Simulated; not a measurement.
**CdCO3: response at fixed volumes**

The task, for CdCO3: find the volume at zero pressure and see how it responds at chosen volumes.

Computed with an electronic-structure code (DFT PBEsol, scalar-relativistic, plane waves, PAW, unless a step's input says otherwise).

## 1. The system as given

It takes space group Pm-3m (No. 221, cubic). The conventional cell has a = 3.400 Å, b = 3.400 Å, c = 3.400 Å, α = 90.00°, β = 90.00°, γ = 90.00°. Cd (site symmetry m-3m) has 12 O at 2.40 Å as nearest neighbours. Around C (site symmetry m-3m) lie 6 O at 1.70 Å. O (site symmetry 4/mmm) is surrounded by 2 C at 1.70 Å and 4 Cd at 2.40 Å and 8 O at 2.40 Å.

As a file:

```xyz
5
Lattice="3.4000 0.0000 0.0000 0.0000 3.4000 0.0000 0.0000 0.0000 3.4000" Properties=species:S:1:pos:R:3 pbc="T T T"
Cd    0.0000    0.0000    0.0000
C     1.7000    1.7000    1.7000
O     1.7000    1.7000    0.0000
O     1.7000    0.0000    1.7000
O     0.0000    1.7000    1.7000
```

The cell was made up by rule, so the compound may not exist in this form.

This is a trial structure, the perovskite prototype, and another one may lie lower.

## 2. Seeking zero pressure, try 1

The input, input.yaml:

```yaml
crystal:
  lattice:
    - [3.4, 0.0, 0.0]
    - [0.0, 3.4, 0.0]
    - [0.0, 0.0, 3.4]
  atoms:
    - { symbol: Cd, position: [0.0, 0.0, 0.0] }
    - { symbol: C, position: [0.5, 0.5, 0.5] }
    - { symbol: O, position: [0.5, 0.5, 0.0] }
    - { symbol: O, position: [0.5, 0.0, 0.5] }
    - { symbol: O, position: [0.0, 0.5, 0.5] }
basis:
  ecutwfc: 420
kpoints:
  mp_grid: { grid: [6, 6, 6] }
hamiltonian:
  xc: pbesol
scf:
  occupations: { method: gaussian, width: 0.05 }
output:
  forces: true
  stress: true
  eigenvalues: true
```

Started as:

```
$ dft run input.yaml --threads 1 --pin off --max-ram 2560MiB --backend cpu --events-out ev --progress --plain --runs-dir out
```

Standard output (excerpt; [...] marks lines left out):

```text
[...]
SCF converged after 8 iterations
Free energy (F): -10103.433063 eV
[...]
E sigma→0 (E₀):  -10103.428875 eV
Entropy (-TS):   -0.008377 eV (-1.675 meV/atom)
Fermi energy:    13.833309 eV
[...]
--- Forces (eV/Å), atoms counted from 1 ---
  atom   1  Cd    -0.00000000    -0.00000000     0.00000000
  atom   2  C      0.00000000     0.00000000     0.00000000
  atom   3  O      0.00000000    -0.00000000     0.00000000
  atom   4  O      0.00000000    -0.00000000    -0.00000000
  atom   5  O      0.00000000    -0.00000000    -0.00000000
[...]
--- Stress (GPa, compression-positive) ---
       14.766206       0.000000       0.000000
        0.000000      14.766206       0.000000
       -0.000000       0.000000      14.766206
  P = ⅓ Tr σ = 14.7662 GPa (147.662 kbar)
--- Band table (eV; the first three rows and the last of 20) ---
  k-point 0: bands = ["-86.3190", "-47.4610", "-47.4610", "-47.4610", "-8.3834", "-2.8624", "-2.8624", "4.6026", "4.6026", "4.6026", "7.3851", "7.3851", "7.5418", "7.5418", "7.5418", "9.7119", "12.2080", "12.2080", "12.2080", "12.2853", "12.2853", "12.2853", "16.6959", "23.9384", [...]
[...]
```

Wall time 2.6 s (1 thread of Intel Xeon at 2.50GHz (Skylake/Cascade Lake), shared host); peak memory 0.32 GiB.

## 3. Coarse point 2 of the search for the rest volume

Edit input.yaml of step 2 so:

```diff
@@ -2,5 +2,5 @@
   lattice:
-    - [3.4, 0.0, 0.0]
-    - [0.0, 3.4, 0.0]
-    - [0.0, 0.0, 3.4]
+    - [3.5341000146, 0.0, 0.0]
+    - [0.0, 3.5341000146, 0.0]
+    - [0.0, 0.0, 3.5341000146]
   atoms:
```

Started as:

```
$ dft run input.yaml --threads 1 --pin off --max-ram 2560MiB --backend cpu --events-out ev --progress --plain --runs-dir out
```

Standard output (excerpt; [...] marks lines left out):

```text
[...]
SCF converged after 8 iterations
Free energy (F): -10103.497363 eV
[...]
E sigma→0 (E₀):  -10103.493795 eV
Entropy (-TS):   -0.007137 eV (-1.427 meV/atom)
Fermi energy:    11.464415 eV
[...]
--- Forces (eV/Å), atoms counted from 1 ---
  atom   1  Cd    -0.00000000     0.00000000    -0.00000000
  atom   2  C      0.00000000    -0.00000000     0.00000000
  atom   3  O      0.00000000    -0.00000000    -0.00000000
  atom   4  O      0.00000000    -0.00000000     0.00000000
  atom   5  O      0.00000000    -0.00000000    -0.00000000
[...]
--- Stress (GPa, compression-positive) ---
       -8.188523       0.000000       0.000000
        0.000000      -8.188523       0.000000
        0.000000       0.000000      -8.188523
  P = ⅓ Tr σ = -8.1885 GPa (-81.885 kbar)
--- Band table (eV; the first three rows and the last of 20) ---
[... band rows left out ...]
[...]
```

It took 3.1 s on 1 thread of Intel Xeon at 2.50GHz (Skylake/Cascade Lake), shared host; peak memory 0.33 GiB.

## 4. Seeking zero pressure, try 3

Edit input.yaml of step 3 so:

```diff
@@ -2,5 +2,5 @@
   lattice:
-    - [3.5341000146, 0.0, 0.0]
-    - [0.0, 3.5341000146, 0.0]
-    - [0.0, 0.0, 3.5341000146]
+    - [3.4772728035, 0.0, 0.0]
+    - [0.0, 3.4772728035, 0.0]
+    - [0.0, 0.0, 3.4772728035]
   atoms:
```

Started as:

```
$ dft run input.yaml --threads 1 --pin off --max-ram 2560MiB --backend cpu --events-out ev --progress --plain --runs-dir out
```

Standard output (excerpt; [...] marks lines left out):

```text
[...]
SCF converged after 7 iterations
Free energy (F): -10103.552365 eV
[...]
E sigma→0 (E₀):  -10103.547795 eV
Entropy (-TS):   -0.009139 eV (-1.828 meV/atom)
Fermi energy:    12.415550 eV
[...]
--- Forces (eV/Å), atoms counted from 1 ---
  atom   1  Cd    -0.00000000     0.00000000    -0.00000000
  atom   2  C      0.00000000    -0.00000000     0.00000000
  atom   3  O      0.00000000     0.00000000     0.00000000
  atom   4  O      0.00000000    -0.00000000     0.00000000
  atom   5  O      0.00000000    -0.00000000     0.00000000
[...]
--- Stress (GPa, compression-positive) ---
        0.090196       0.000000       0.000000
       -0.000000       0.090196       0.000000
        0.000000       0.000000       0.090196
  P = ⅓ Tr σ = 0.0902 GPa (0.902 kbar)
--- Band table (eV; the first three rows and the last of 20) ---
[... band rows left out ...]
[...]
```

Run time: 2.9 s. Hardware: 1 thread of Intel Xeon at 2.50GHz (Skylake/Cascade Lake), shared host; peak memory 0.32 GiB.

Symmetry fixes shape and atoms, so only the volume is sought, on a coarse mesh:

| try | volume (Å³/atom) | pressure (GPa) |
| --- | --- | --- |
| 1 | 7.861 | 14.77 |
| 2 | 8.828 | -8.19 |
| 3 | 8.409 | 0.09 |

## 5. Single point at 0.884 V0

The input, input.yaml:

```yaml
crystal:
  lattice:
    - [3.3373, 0.0, 0.0]
    - [0.0, 3.3373, 0.0]
    - [0.0, 0.0, 3.3373]
  atoms:
    - { symbol: Cd, position: [0.0, 0.0, 0.0] }
    - { symbol: C, position: [0.5, 0.5, 0.5] }
    - { symbol: O, position: [0.5, 0.5, 0.0] }
    - { symbol: O, position: [0.5, 0.0, 0.5] }
    - { symbol: O, position: [0.0, 0.5, 0.5] }
basis:
  ecutwfc: 420
kpoints:
  mp_grid: { grid: [10, 10, 10] }
hamiltonian:
  xc: pbesol
scf:
  occupations: { method: fermi_dirac, width: 0.15 }
output:
  forces: true
  stress: true
  eigenvalues: true
```

Started as:

```
$ dft run input.yaml --threads 1 --pin off --max-ram 2560MiB --backend cpu --events-out ev --progress --plain --runs-dir out
```

Standard output (excerpt; [...] marks lines left out):

```text
Warning: RAYON_NUM_THREADS=1 ignored (pool sized by the plan → 1); use --threads N
[...]
Pseudopotentials: kind: paw
Pseudopotential: Cd, paw, valence charge 20, recommended cutoff 420 eV (normal), Cd.paw
Pseudopotential: C, paw, valence charge 4, recommended cutoff 420 eV (normal), C.paw
Pseudopotential: O, paw, valence charge 6, recommended cutoff 420 eV (normal), O.paw
Functional definition: PBEsol
[...]
Crystal: 5 atoms, lattice volume = 37.169 Å³
[...]
  atom   2  C      0.00000000    -0.00000000    -0.00000000
  atom   3  O      0.00000000    -0.00000000     0.00000000
  atom   4  O      0.00000000    -0.00000000     0.00000000
  atom   5  O      0.00000000    -0.00000000     0.00000000
[...]
--- Stress (GPa, compression-positive) ---
       32.533047       0.000000       0.000000
        0.000000      32.533047       0.000000
        0.000000       0.000000      32.533047
  P = ⅓ Tr σ = 32.5330 GPa (325.330 kbar)
--- Band table (eV; the first three rows and the last of 56) ---
[... band rows left out ...]
[...]
```

It took 4.7 s on 1 thread of Intel Xeon at 2.50GHz (Skylake/Cascade Lake), shared host; peak memory 0.36 GiB.

## 6. Phonons at Γ at 0.884 V0

Edit input.yaml of step 5 so:

```diff
@@ -20,4 +20,5 @@
 output:
-  forces: true
-  stress: true
   eigenvalues: true
+phonons:
+  method: dfpt
+  eigenvectors: true
```

Started as:

```
$ dft run input.yaml --threads 1 --pin off --max-ram 2560MiB --backend cpu --events-out ev --progress --plain --runs-dir out
```

Standard output (excerpt; [...] marks lines left out):

```text
Warning: RAYON_NUM_THREADS=1 ignored (pool sized by the plan → 1); use --threads N
zone centre: on kpoints.mp_grid the ground state, and the responses unless they are solved on pairs of k-points, stand on 216 of the mesh's 1000 k-points, reduced under 8 symmetry operations, with k and −k counted as one. Each operation leaves every solved displacement unchanged or reverses it
[...]
[... 1 set-up line as earlier in the session ...]
[...]
  k mesh reduced under 8 symmetry operations, with k and −k counted as one. Each operation leaves every solved displacement unchanged or reverses it
  ASR residual: 2.190e-4 → 0.000e0 eV/Å²; symmetrization residual: 2.521e-6 eV/Å²
  ASR residual per site (eV/Å²): 2.60e-6 2.19e-4 7.65e-5 7.65e-5 7.65e-5
  Γ frequencies (cm⁻¹): -1069.63 -1069.63 -1069.63 0.00 0.00 0.00 244.14 244.14 244.14 271.40 271.40 271.40 540.92 540.92 540.92
  non-analytic LO–TO correction: not included (Born effective charges unavailable; polar crystals: no LO–TO splitting at Γ)
```

Wall time 2.5 min (1 thread of Intel Xeon at 2.50GHz (Skylake/Cascade Lake), shared host); peak memory 0.94 GiB.

Optical levels at the zone centre, without the three acoustic modes (i: imaginary):

| cm⁻¹ | meV | modes |
| --- | --- | --- |
| 1070i | 132.6i | 3 |
| 244 | 30.3 | 3 |
| 271 | 33.6 | 3 |
| 541 | 67.1 | 3 |

Displacements in the most unstable mode (1070i cm⁻¹), eigenvector over the root of the mass, scaled so that the longest move is 1. It is one member of a degenerate level, so its direction within the level is arbitrary.

| atom | x | y | z |
| --- | --- | --- | --- |
| Cd1 | 0.00 | 0.00 | 0.01 |
| C2 | 0.00 | 0.33 | 0.94 |
| O3 | 0.00 | -0.03 | -0.58 |
| O4 | 0.00 | -0.20 | -0.09 |
| O5 | 0.00 | -0.03 | -0.09 |

Displacements in the highest mode (541 cm⁻¹), eigenvector over the root of the mass, scaled so that the longest move is 1. It is one member of a degenerate level, so its direction within the level is arbitrary.

| atom | x | y | z |
| --- | --- | --- | --- |
| Cd1 | 0.00 | 0.00 | -0.04 |
| C2 | 0.04 | -0.08 | -0.59 |
| O3 | -0.05 | 0.11 | -0.99 |
| O4 | -0.05 | -0.13 | 0.85 |
| O5 | 0.06 | 0.11 | 0.85 |

(Continued in part 2 of 4.)
